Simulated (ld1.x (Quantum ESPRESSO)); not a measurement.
# A TM potential for germanium, from input to tests

Aim: build the potential from the settings below, then test how well it stands in for the atom: other configurations, scattering, ghost states and the plane-wave cutoff that it needs.

Program: ld1.x (Quantum ESPRESSO) 7.5. Reference atom: LDA (PZ), scalar-relativistic, spherical and spin-unpolarised. All values are calculated.

## Step 1: The atom and the settings

The settings as typed:

* element: germanium (Ge, Z = 32)
* type: norm-conserving Troullier–Martins (Kleinman–Bylander form)
* frozen core: [Ar]
* valence charge: 14
* reference configuration: 3d10 4s1.75 4p2.25
* partial waves: 4s (bound): rc 1.25 bohr; 4p (bound): rc 1.80 bohr; 3d (bound): rc 1.20 bohr
* local potential: all-electron potential smoothed inside 0.90 bohr (lloc = -2)
* core correction: not asked for

## Step 2: Generating the potential

File Ge.in:

```
 &input
   title='Ge', zed=32., rel=1, dft='PZ', iswitch=3,
   config='[Ar] 3d10 4s1.75 4p2.25',
   nld=3, rlderiv=1.95, eminld=-4.0, emaxld=5.0, deld=0.02
 /
 &inputp
   pseudotype=2, tm=.true., lloc=-2, rcloc=0.90,
   nlcc=.false.,
   file_pseudopw='Ge.UPF', file_wfcaegen='ae.wfc', file_wfcncgen='nc.wfc', file_beta='beta', file_chi='chi'
 /
3
4S  1  0   1.75   0.00  1.25  1.25  0.0
4P  2  1   2.25   0.00  1.80  1.80  0.0
3D  3  2  10.00   0.00  1.20  1.20  0.0
 &test
   configts(1)='3d10 4s1.75 4p2.25'
 /
```

The run is started by

```sh
$ ld1.x < Ge.in > Ge.out
```

Output in Ge.out (without the banner and most projector matrices):

```text
     Program LD1 v.7.5
     --------------------------- All-electron run ----------------------------

     Ge
     scalar relativistic calculation

     atomic number is 32.00
     dft =PZ   lsd =0 sic =0 latt =0  beta=0.20 tr2=1.0E-14
     Exchange-correlation= PZ
                           (   1   1   0   0   0   0   0)
     mesh =1207 r(mesh) = 100.41023 a.u. xmin = -7.00 dx = 0.01250
     1 Ry =  13.60569312 eV, c = 137.03599908

     n l     nl                  e(Ry)          e(Ha)          e(eV)
     1 0     1S 1( 2.00)      -804.1950      -402.0975    -10941.6309
     2 0     2S 1( 2.00)      -100.6856       -50.3428     -1369.8973
     2 1     2P 1( 6.00)       -88.0885       -44.0443     -1198.5057
     3 0     3S 1( 2.00)       -12.3618        -6.1809      -168.1903
     3 1     3P 1( 6.00)        -8.5137        -4.2569      -115.8352
     3 2     3D 1(10.00)        -2.2048        -1.1024       -29.9974
     4 0     4S 1( 1.75)        -0.8968        -0.4484       -12.2017
     4 1     4P 1( 2.25)        -0.3108        -0.1554        -4.2292

     final scf error:  6.2E-15 reached in  31 iterations

     Etot =   -4191.646680 Ry,   -2095.823340 Ha,  -57030.258405 eV

     Ekin =    4265.972568 Ry,    2132.986284 Ha,   58041.513626 eV
     Encl =  -10107.517878 Ry,   -5053.758939 Ha, -137519.786489 eV
     Eh   =    1802.892971 Ry,     901.446485 Ha,   24529.608493 eV
     Exc  =    -152.994340 Ry,     -76.497170 Ha,   -2081.594034 eV

     normalization and overlap integrals

     s(1S/1S) =  1.000000  <r> =   0.0471  <r2> =    0.0030  r(max) =   0.0309
     s(2S/2S) =  1.000000  <r> =   0.2104  <r2> =    0.0522  r(max) =   0.1754
     s(2P/2P) =  1.000000  <r> =   0.1839  <r2> =    0.0414  r(max) =   0.1418
     s(3S/3S) =  1.000000  <r> =   0.6254  <r2> =    0.4515  r(max) =   0.5402
     s(3P/3P) =  1.000000  <r> =   0.6478  <r2> =    0.4945  r(max) =   0.5402
     s(3D/3D) =  1.000000  <r> =   0.7366  <r2> =    0.6970  r(max) =   0.5012
     s(4S/4S) =  1.000000  <r> =   2.0974  <r2> =    5.0919  r(max) =   1.7277
     s(4P/4P) =  1.000000  <r> =   2.8488  <r2> =    9.6823  r(max) =   2.1908

     ------------------------ End of All-electron run ------------------------

     --------------------- Generating NC pseudopotential ---------------------

      Generating local potential from pseudized AE potential:
      Matching radius rcloc =   0.9000
      Enforcing V''(0)=0 (lloc=-2)

      Local pseudo, rcloc= 0.891 Estimated cut-off energy=    39.62 Ry

      Wfc   4S  rcut= 1.264  Using Troullier-Martins method

      Wfc   4P  rcut= 1.794  Using Troullier-Martins method

      Wfc   3D  rcut= 1.202  Using Troullier-Martins method

     ------------------- End of pseudopotential generation -------------------

     [... the all-electron block is printed once more ...]


     Computing logarithmic derivative in   1.94553
     Computing logarithmic derivative in   1.94553
     Computing the partial wave expansion
     R is outside the sphere for l=    0 j= 0.00
     R is outside the sphere for l=    1 j= 0.00
     R is outside the sphere for l=    2 j= 0.00

     ---------------------- Testing the pseudopotential ----------------------

     Ge
     scalar relativistic calculation

     atomic number is 32.00   valence charge is 14.00
     dft =PZ   lsd =0 sic =0 latt =0  beta=0.20 tr2=1.0E-14
     mesh =1207 r(mesh) = 100.41023 xmin = -7.00 dx = 0.01250

     n l     nl             e AE (Ry)        e PS (Ry)    De AE-PS (Ry)
     3 2     3D   1(10.00)       -2.20477       -2.20478        0.00001
     1 0     4S   1( 1.75)       -0.89681       -0.89680       -0.00001
     2 1     4P   1( 2.25)       -0.31084       -0.31084       -0.00000

     eps = 4.1E-16  iter =  6

     Etot =   -4191.646680 Ry,   -2095.823340 Ha,  -57030.258405 eV
     Etotps =  -180.252457 Ry,     -90.126229 Ha,   -2452.459615 eV

     Ekin =     226.355802 Ry,     113.177901 Ha,    3079.727583 eV
     Encl =    -445.975127 Ry,    -222.987563 Ha,   -6067.800714 eV
     Ehrt =     162.848373 Ry,      81.424186 Ha,    2215.664987 eV
     Ecxc =     -21.914769 Ry,     -10.957384 Ha,    -298.165622 eV
     Epseu=    -101.566737 Ry,     -50.783368 Ha,   -1381.885850 eV

     ---------------------- End of pseudopotential test ----------------------
```

Wall time 2.1 s (1 thread, shared host). This counts the later configuration tests of the new file too.

Partial waves on a coarse radial grid (AE all-electron, PS pseudo):

| r (bohr) | 4p AE | 4p PS |
| --- | --- | --- |
| 0.090 | 0.1470 | 0.0022 |
| 0.180 | 0.0818 | 0.0089 |
| 0.270 | -0.0831 | 0.0200 |
| 0.360 | -0.2059 | 0.0356 |
| 0.450 | -0.2531 | 0.0555 |
| 0.540 | -0.2370 | 0.0798 |
| 0.630 | -0.1797 | 0.1083 |
| 0.720 | -0.1001 | 0.1410 |
| 0.810 | -0.0110 | 0.1776 |
| 0.900 | 0.0790 | 0.2176 |
| 0.990 | 0.1651 | 0.2605 |
| 1.080 | 0.2444 | 0.3055 |
| 1.170 | 0.3157 | 0.3514 |
| 1.260 | 0.3783 | 0.3971 |
| 1.350 | 0.4325 | 0.4409 |
| 1.440 | 0.4785 | 0.4815 |
| 1.530 | 0.5169 | 0.5177 |
| 1.620 | 0.5483 | 0.5484 |
| 1.710 | 0.5733 | 0.5733 |
| 1.800 | 0.5927 | 0.5927 |
| 1.890 | 0.6070 | 0.6070 |
| 1.980 | 0.6168 | 0.6168 |
| 2.070 | 0.6226 | 0.6226 |
| 2.160 | 0.6249 | 0.6249 |
| 2.250 | 0.6243 | 0.6243 |
| 2.340 | 0.6210 | 0.6210 |

(Continued in part 2 of 2.)
